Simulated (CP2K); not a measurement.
# CH4FNSi (SMILES [H]/N=C\[SiH2]F) at PM6, part 2 of 2

CP2K 2026.2. Earlier steps stand in the parts before.

### 3 The doublet anion

The input, gas.inp:

```
&GLOBAL
    PROJECT_NAME gas
    RUN_TYPE ENERGY
    PRINT_LEVEL MEDIUM
&END GLOBAL
&FORCE_EVAL
    METHOD QUICKSTEP
    &DFT
        CHARGE -1
        MULTIPLICITY 2
        SPIN_POLARIZED T
        &QS
            METHOD PM6
            EPS_DEFAULT 1.0E-10
            &SE
                &COULOMB
                    CUTOFF [angstrom] 50
                    RC_RANGE [angstrom] 0
                &END COULOMB
                &EXCHANGE
                    CUTOFF [angstrom] 50
                    RC_RANGE [angstrom] 0
                &END EXCHANGE
            &END SE
        &END QS
        ! no periodic images
        &POISSON
            PERIODIC NONE
            POISSON_SOLVER ANALYTIC
        &END POISSON
        &SCF
            SCF_GUESS ATOMIC
            EPS_SCF 1.0E-06
            MAX_SCF 30
            &OT ON
                MINIMIZER DIIS
                PRECONDITIONER FULL_ALL
            &END OT
            &OUTER_SCF
                EPS_SCF 1.0E-06
                MAX_SCF 8
            &END OUTER_SCF
        &END SCF
        &PRINT
            &MOMENTS
                PERIODIC F
                REFERENCE COM
                MAX_MOMENT 1
            &END MOMENTS
            &MO_CUBES
                NLUMO 1
                NHOMO -1
                WRITE_CUBE F
            &END MO_CUBES
            &HIRSHFELD OFF
            &END HIRSHFELD
        &END PRINT
    &END DFT
    ! structure
    &SUBSYS
        ! box in angstrom
        &CELL
            ABC [angstrom] 18.7 19.1 18.8
            PERIODIC NONE
        &END CELL
        &COORD
            UNIT bohr
            N     -1.0360612     3.1199945    -1.1714223
            C      0.2042227     1.8137024     0.3819514
            Si     0.4782708    -1.7725820     0.5166511
            F     -1.2513766    -2.7973994    -1.7719017
            H     -1.9961744     2.1065722    -2.5035281
            H      1.2212922     2.9137120     1.7949942
            H      3.0310640    -2.6023229    -0.0538005
            H     -0.6512374    -2.7816958     2.8070559
        &END COORD
        &TOPOLOGY
            &CENTER_COORDINATES
            &END CENTER_COORDINATES
        &END TOPOLOGY
    &END SUBSYS
&END FORCE_EVAL
```

The run is started by

```console
$ OMP_NUM_THREADS=1 cp2k.psmp -i gas.inp > gas.out 2>&1
```

Standard output:

```text
CP2K| version string:                                       CP2K version 2026.2
 CP2K| Input file name                                                   gas.inp

 GLOBAL| Basis set file name                                           BASIS_SET
 GLOBAL| Potential file name                                           POTENTIAL
 GLOBAL| Coordinate file name                                      __STD_INPUT__
 GLOBAL| Method name                                                        CP2K
 GLOBAL| Project name                                                        gas
 GLOBAL| Run type                                                         ENERGY
 GLOBAL| FFT library                                                       FFTW3
 GLOBAL| Diagonalization library                                       ScaLAPACK
 GLOBAL| Global print level                                               MEDIUM
 GLOBAL| Total number of message passing processes                             1
 GLOBAL| Number of threads for this process                                    1
 GLOBAL| CPU model name                          AMD EPYC 7R43 64-Core Processor

 CELL| Volume [angstrom^3]:                                          6714.796000
 CELL| Vector a [angstrom]:      18.700     0.000     0.000   |a| =    18.700000
 CELL| Vector b [angstrom]:       0.000    19.100     0.000   |b| =    19.100000
 CELL| Vector c [angstrom]:       0.000     0.000    18.800   |c| =    18.800000
 CELL| Angle (b,c), alpha [degree]:                                    90.000000
 CELL| Angle (a,c), beta  [degree]:                                    90.000000
 CELL| Angle (a,b), gamma [degree]:                                    90.000000
 CELL| Numerically orthorhombic:                                             YES
 CELL| Periodicity                                                          NONE

 GENERATE|  Preliminary Number of Bonds generated:                             0
 GENERATE|  Achieved consistency in connectivity generation.

                                   2008 - 2015

 SEMIEMPIRICAL|                             Coulomb Integral cutoff/taper values
 SEMIEMPIRICAL| Cutoff [a.u.]                                             94.486
 SEMIEMPIRICAL| Taper  [a.u.]                                             94.486
 SEMIEMPIRICAL| Range  [a.u.]                                              0.000

 SEMIEMPIRICAL|                            Exchange Integral cutoff/taper values
 SEMIEMPIRICAL| Cutoff [a.u.]                                             94.486
 SEMIEMPIRICAL| Taper  [a.u.]                                             94.486
 SEMIEMPIRICAL| Range  [a.u.]                                              0.000

 ATOMIC KIND INFORMATION

  1. Atomic kind: N                                     Number of atoms:       1

     Orbital Basis Set                                           Nitrogen_STO-6G

       Number of orbital shell sets:                                           2
       Number of orbital shells:                                               2
       Number of primitive Cartesian functions:                               12
       Number of Cartesian basis functions:                                    4
       Number of spherical basis functions:                                    4
       Norm type:                                                              2

     AE Potential information for                                       Nitrogen
       Gaussian exponent of the core charge distribution:               3.555556
       Electronic configuration (s p d ...):                       2   3   0   0

  2. Atomic kind: C                                     Number of atoms:       1

     Orbital Basis Set                                             Carbon_STO-6G

       Number of orbital shell sets:                                           2
       Number of orbital shells:                                               2
       Number of primitive Cartesian functions:                               12
       Number of Cartesian basis functions:                                    4
       Number of spherical basis functions:                                    4
       Norm type:                                                              2

     AE Potential information for                                         Carbon
       Gaussian exponent of the core charge distribution:               3.373250
       Electronic configuration (s p d ...):                       2   2   0   0

  3. Atomic kind: Si                                    Number of atoms:       1

     Orbital Basis Set                                            Silicon_STO-6G

       Number of orbital shell sets:                                           3
       Number of orbital shells:                                               3
       Number of primitive Cartesian functions:                               18
       Number of Cartesian basis functions:                                   10
       Number of spherical basis functions:                                    9
       Norm type:                                                              2

     AE Potential information for                                        Silicon
       Gaussian exponent of the core charge distribution:               1.623245
       Electronic configuration (s p d ...):                       2   2   0   0

  4. Atomic kind: F                                     Number of atoms:       1

     Orbital Basis Set                                           Fluorine_STO-6G

       Number of orbital shell sets:                                           2
       Number of orbital shells:                                               2
       Number of primitive Cartesian functions:                               12
       Number of Cartesian basis functions:                                    4
       Number of spherical basis functions:                                    4
       Norm type:                                                              2

     AE Potential information for                                       Fluorine
       Gaussian exponent of the core charge distribution:               3.858025
       Electronic configuration (s p d ...):                       2   5   0   0

  5. Atomic kind: H                                     Number of atoms:       4

     Orbital Basis Set                                           Hydrogen_STO-6G

       Number of orbital shell sets:                                           1
       Number of orbital shells:                                               1
       Number of primitive Cartesian functions:                                6
       Number of Cartesian basis functions:                                    1
       Number of spherical basis functions:                                    1
       Norm type:                                                              2

     AE Potential information for                                       Hydrogen
       Gaussian exponent of the core charge distribution:              12.500000
       Electronic configuration (s p d ...):                       1   0   0   0

 MOLECULE KIND INFORMATION

 All atoms are their own molecule, skipping detailed information

 TOTAL NUMBERS AND MAXIMUM NUMBERS

  Total number of            - Atomic kinds:                                   5
                             - Atoms:                                          8
                             - Shell sets:                                    13
                             - Shells:                                        13
                             - Primitive Cartesian functions:                 78
                             - Cartesian basis functions:                     26
                             - Spherical basis functions:                     25

  Maximum angular momentum of the orbital basis functions:                     2

 MODULE QUICKSTEP: ATOMIC COORDINATES IN ANGSTROM

   Atom Kind Element         X             Y             Z       Z(eff)     Mass
      1    1 N     7      8.527920     11.115675      8.699800   5.0000  14.0067
      2    2 C     6      9.184250     10.424415      9.521810   4.0000  12.0107
      3    3 Si   14      9.329270      8.526635      9.593090   4.0000  28.0855
[... 4 lines of this table left out ...]
      8    5 H     1      8.731560      7.992635     10.805120   1.0000   1.0079

 SCF PARAMETERS         Density guess:                                    ATOMIC
                        --------------------------------------------------------
                        max_scf:                                              30
                        max_scf_history:                                       0
                        max_diis:                                              4
                        --------------------------------------------------------
                        eps_scf:                                        1.00E-06
                        eps_scf_history:                                0.00E+00
                        eps_diis:                                       0.00E+00
                        eps_eigval:                                     1.00E-05
                        --------------------------------------------------------
                        level_shift [a.u.]:                             0.000000
                        --------------------------------------------------------
                        Outer loop SCF in use
                        No variables optimised in outer loop
                        eps_scf                                         1.00E-06
                        max_scf                                                8
                        No outer loop optimization
                        step_size                                       5.00E-01

 PW_GRID| Information for grid number                                          1
 PW_GRID| Cutoff [a.u.]                                                      1.0
 PW_GRID| spherical cutoff:                                                   NO
 PW_GRID|   Bounds   1             -7       7                Points:          15
 PW_GRID|   Bounds   2             -9       8                Points:          18
 PW_GRID|   Bounds   3             -7       7                Points:          15
 PW_GRID| Volume element (a.u.^3)   11.19         Volume (a.u.^3)     45313.6901
 PW_GRID| Grid span                                                    FULLSPACE

 POISSON| Solver                                                        ANALYTIC
 POISSON| Periodicity                                                       NONE

 Extrapolation method: initial_guess

 Spin 1

 Number of electrons:                                                         13
 Number of occupied orbitals:                                                 13
 Number of molecular orbitals:                                                13

 Spin 2

 Number of electrons:                                                         12
 Number of occupied orbitals:                                                 12
 Number of molecular orbitals:                                                12

 Number of orbital functions:                                                 25
 Number of independent orbital functions:                                     25

 SCF WAVEFUNCTION OPTIMIZATION

  ----------------------------------- OT ---------------------------------------
  Minimizer      : DIIS                : direct inversion
                                         in the iterative subspace
                                         using   7 DIIS vectors
                                         safer DIIS on
  Preconditioner : FULL_ALL            : diagonalization, state selective
  Precond_solver : DEFAULT
  stepsize       :    0.15000000                  energy_gap     :    0.08000000
  eps_taylor     :   0.10000E-15                  max_taylor     :             4
  ----------------------------------- OT ---------------------------------------

  Step     Update method      Time    Convergence         Total energy    Change
  ------------------------------------------------------------------------------
     1 OT DIIS     0.15E+00    0.0     0.15372623       -29.0439580787 -2.90E+01
     2 OT DIIS     0.15E+00    0.0     0.11370134       -30.9426137062 -1.90E+00
     3 OT DIIS     0.15E+00    0.0     0.07637663       -32.0599226639 -1.12E+00
[... 26 lines of this table left out ...]
    30 OT DIIS     0.15E+00    0.0     0.00018331       -33.1405967744 -4.30E-05

  Leaving inner SCF loop after reaching    30 steps.

  Core-core repulsion energy [eV]:                           1286.67113194538888
  Core Hamiltonian energy [eV]:                             -1505.90767300151379
  Two-electron integral energy [eV]:                        -1365.12991801517774
  Electronic energy [eV]:                                   -2188.47263200910265

  Total energy [eV]:                                         -901.80150006371400

  Atomic reference energy [eV]:                               898.59415084773264
  Heat of formation [kcal/mol]:                               -73.96323586883513

  outer SCF iter =    1 RMS gradient =   0.18E-03 energy =        -33.1405967744

  ----------------------------------- OT ---------------------------------------
  Minimizer      : DIIS                : direct inversion
                                         in the iterative subspace
                                         using   7 DIIS vectors
                                         safer DIIS on
  Preconditioner : FULL_ALL            : diagonalization, state selective
  Precond_solver : DEFAULT
  stepsize       :    0.15000000                  energy_gap     :    0.08000000
  eps_taylor     :   0.10000E-15                  max_taylor     :             4
  ----------------------------------- OT ---------------------------------------

  Step     Update method      Time    Convergence         Total energy    Change
  ------------------------------------------------------------------------------
     1 OT DIIS     0.15E+00    0.1     0.00027714       -33.1406259017 -2.91E-05
     2 OT DIIS     0.15E+00    0.0     0.00024654       -33.1406326918 -6.79E-06
     3 OT DIIS     0.15E+00    0.0     0.00015053       -33.1406563409 -2.36E-05
[... 10 lines of this table left out ...]
    14 OT DIIS     0.15E+00    0.0     0.00000071       -33.1406890131 -2.09E-09

  *** SCF run converged in    14 steps ***

  Core-core repulsion energy [eV]:                           1286.67113194538888
  Core Hamiltonian energy [eV]:                             -1505.93838082305069
  Two-electron integral energy [eV]:                        -1365.07352225957152
  Electronic energy [eV]:                                   -2188.47514195283657

  Total energy [eV]:                                         -901.80401000744757

  Atomic reference energy [eV]:                               898.59415084773264
  Heat of formation [kcal/mol]:                               -74.02111655094464

  outer SCF iter =    2 RMS gradient =   0.71E-06 energy =        -33.1406890131
  outer SCF loop converged in   2 iterations or   44 steps

 POPULATION ANALYSIS

 # Atom  Element  Kind  Atomic population (alpha,beta)   Net charge  Spin moment
      1     N        1           2.732289     2.720952    -0.453242     0.011337
      2     C        2           2.037400     2.066030    -0.103430    -0.028630
      3     Si       3           2.752826     1.710992    -0.463818     1.041834
[... 4 lines of this table left out ...]
      8     H        5           0.462682     0.490734     0.046583    -0.028052
 # Total charge and spin        13.000000    12.000000    -1.000000

 SE_DIPOLE| Dipole type                                             non-periodic
 SE_DIPOLE| Moment [a.u.]           0.28086115      -0.22660668       0.34958937
 SE_DIPOLE| Moment [Debye]          0.71387776      -0.57597668       0.88856747
 SE_DIPOLE| Derivative [a.u.]       0.00000000       0.00000000       0.00000000

 *** WARNING in qs_scf_post_se.F:140 :: Printing of MO cube files not ***
 *** implemented for Semi-Empirical method.                           ***

 ENERGY| Total FORCE_EVAL ( QS ) energy [hartree]            -33.140689013145042

 MEMORY| Estimated peak process memory [MiB]                                 188

 -------------------------------------------------------------------------------
 ----                             MULTIGRID INFO                            ----
 -------------------------------------------------------------------------------
 total grid count     :          3660              cutoff [a.u.]            1.00

 -------------------------------------------------------------------------------
 -                                                                             -
 -                                T I M I N G                                  -
 -                                                                             -
 -------------------------------------------------------------------------------
 SUBROUTINE                       CALLS  ASD         SELF TIME        TOTAL TIME
                                MAXIMUM       AVERAGE  MAXIMUM  AVERAGE  MAXIMUM
 CP2K                                 1  1.0    0.005    0.005    1.110    1.110
 qs_energies                          1  2.0    0.000    0.000    1.096    1.096
 scf_env_do_scf                       1  3.0    0.000    0.000    1.090    1.090
 scf_env_do_scf_inner_loop           44  4.0    0.002    0.002    1.059    1.059
 qs_scf_new_mos                      44  5.0    0.000    0.000    0.985    0.985
 qs_scf_loop_do_ot                   44  6.0    0.000    0.000    0.985    0.985
 ot_scf_mini                         44  7.0    0.001    0.001    0.944    0.944
 dbcsr_multiply_generic            1920 10.3    0.047    0.047    0.858    0.858
 ot_mini                             44  8.0    0.000    0.000    0.667    0.667
 qs_ot_get_derivative                88  9.0    0.001    0.001    0.524    0.524
 make_m2s                          3840 11.3    0.025    0.025    0.400    0.400
 qs_ot_get_derivative_diag           58 10.0    0.001    0.001    0.270    0.270
 make_images                       3840 12.3    0.068    0.068    0.239    0.239
 multiply_cannon                   1920 11.3    0.138    0.138    0.226    0.226
 qs_ot_get_p                         92  7.9    0.000    0.000    0.197    0.197
 -------------------------------------------------------------------------------

 -------------------------------------------------------------------------------
```

It took 2.3 s on 1 thread of AMD EPYC 7R43 (Zen 3), shared host; peak memory 0.18 GiB.

### 4 Results

What follows sums up all 2 parts.

At PM6:

```
                                         quantity           value
                    singlet CH4FNSi: total energy    -33.12220 Eh
                   singlet CH4FNSi: dipole moment          2.62 D
                     singlet CH4FNSi: HOMO energy        -9.27 eV
                     singlet CH4FNSi: LUMO energy        -0.32 eV
                   singlet CH4FNSi: HOMO–LUMO gap         8.96 eV
               singlet CH4FNSi: heat of formation  -62.4 kcal/mol
                      doublet anion: total energy    -33.14069 Eh
                 doublet anion: heat of formation  -74.0 kcal/mol
vertical electron affinity (to the doublet anion)        0.503 eV
```

In words: At fixed nuclei the extra electron is bound by 0.50 eV (48.5 kJ/mol). A minimal valence basis can't be trusted even for the sign of an electron affinity.
